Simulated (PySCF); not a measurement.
**Ways to converge the SCF of H2O2Zn**

Aim: find out which solver settings change the answer for H2O2Zn.

Method: each script names its method and basis; program: PySCF 2.14.0.

1 further run of the same task is left out (it didn't finish).

## (1) Starting geometry

H2O2Zn: 5 atoms, charge 0, spin multiplicity 1.

Bond lengths: Zn1–O2 1.766 Å, Zn1–O3 1.766 Å, O2–H4 0.959 Å, O3–H5 0.959 Å. Angles: O2–Zn1–O3 174.6°, Zn1–O2–H4 114.9°, Zn1–O3–H5 114.9°.

As a file:

```csv
atom,x (Å),y (Å),z (Å)
Zn1,0.00000,-0.01620,0.00000
O2,-0.02430,0.06760,1.76370
O3,0.02430,0.06760,-1.76370
H4,-0.63670,-0.53520,2.18870
H5,0.63670,-0.53520,-2.18870
```

## (2) The run that the others are compared with

input.py reads:

```python
from pyscf import gto, dft

mol = gto.M(
    atom='Zn 0 -0.0162 0; O -0.0243 0.0676 1.7637; O 0.0243 0.0676 -1.7637; H -0.6367 -0.5352 2.1887; H 0.6367 -0.5352 -2.1887',
    basis='cc-pvdz',
    charge=0,
    spin=0,
    verbose=3,
)
mf = dft.RKS(mol, xc='mn15l')
mf.kernel()
mf.dip_moment()
print('orbital energies (hartree):', mf.mo_energy[..., max(0, mol.nelec[1]-3):mol.nelec[0]+3].round(4))
```

Started as:

```
OMP_NUM_THREADS=1 python input.py
```

Its log is not repeated here.

It gives: E(SCF) = -1930.957013 Eh, μ = 1.87 D.

## (3) Smearing width 0.01 hartree

Variant 1 changes smearing width: none → 0.01 hartree.

input.py, as its differences from that of step 2:

```diff
@@ -1,2 +1,2 @@
-from pyscf import gto, dft
+from pyscf import gto, dft, scf
 
@@ -10,2 +10,3 @@
 mf = dft.RKS(mol, xc='mn15l')
+mf = scf.addons.smearing_(mf, sigma=0.01, method='fermi')
 mf.kernel()
```

Started as:

```
OMP_NUM_THREADS=1 python input.py
```

What it wrote:

```text
converged SCF energy = -1930.95698745427
Dipole moment(X, Y, Z, Debye):  0.00000, -1.86777,  0.00000
orbital energies (hartree): [-0.2844 -0.2554 -0.2549 -0.054   0.002   0.0057]
```

It took 16 s on 1 thread of Arm Neoverse N1, shared host.

This run: E(SCF) = -1930.956987 Eh (+0.0007 eV from the base), μ = 1.87 D.

The energy is that at the smeared occupations, without the entropy term.

## (4) Damping 0.2

Variant 2 changes damping: none → 0.2.

input.py, as its differences from that of step 2:

```diff
@@ -10,2 +10,4 @@
 mf = dft.RKS(mol, xc='mn15l')
+mf.damp = 0.2
+mf.diis_start_cycle = 8
 mf.kernel()
```

Started as:

```
OMP_NUM_THREADS=1 python input.py
```

What it wrote:

```text
converged SCF energy = -1930.95701258639
Dipole moment(X, Y, Z, Debye):  0.00000, -1.86793,  0.00001
orbital energies (hartree): [-0.2844 -0.2554 -0.2548 -0.054   0.002   0.0057]
```

Wall time 37 s (1 thread of Arm Neoverse N1, shared host).

Result: E(SCF) = -1930.957013 Eh (no change), μ = 1.87 D.

The script also starts DIIS later, which adds to the count of cycles.

## (5) Comparison

| run | E(SCF) (hartree) | from base (eV) | gap (eV) | SCF dipole (D) |
| --- | --- | --- | --- | --- |
| base | -1930.957013 | 0 | 5.47 | 1.87 |
| smearing width 0.01 hartree | -1930.956987 | +0.0007 | n/a | 1.87 |
| damping 0.2 | -1930.957013 | 0.0000 | 5.46 | 1.87 |

Wall time on 1 thread of Arm Neoverse N1, shared host, start-up included: base 16 s; smearing width 0.01 hartree 16 s; damping 0.2 37 s.

**Reading.** With damping 0.2 the SCF ends at the base energy.
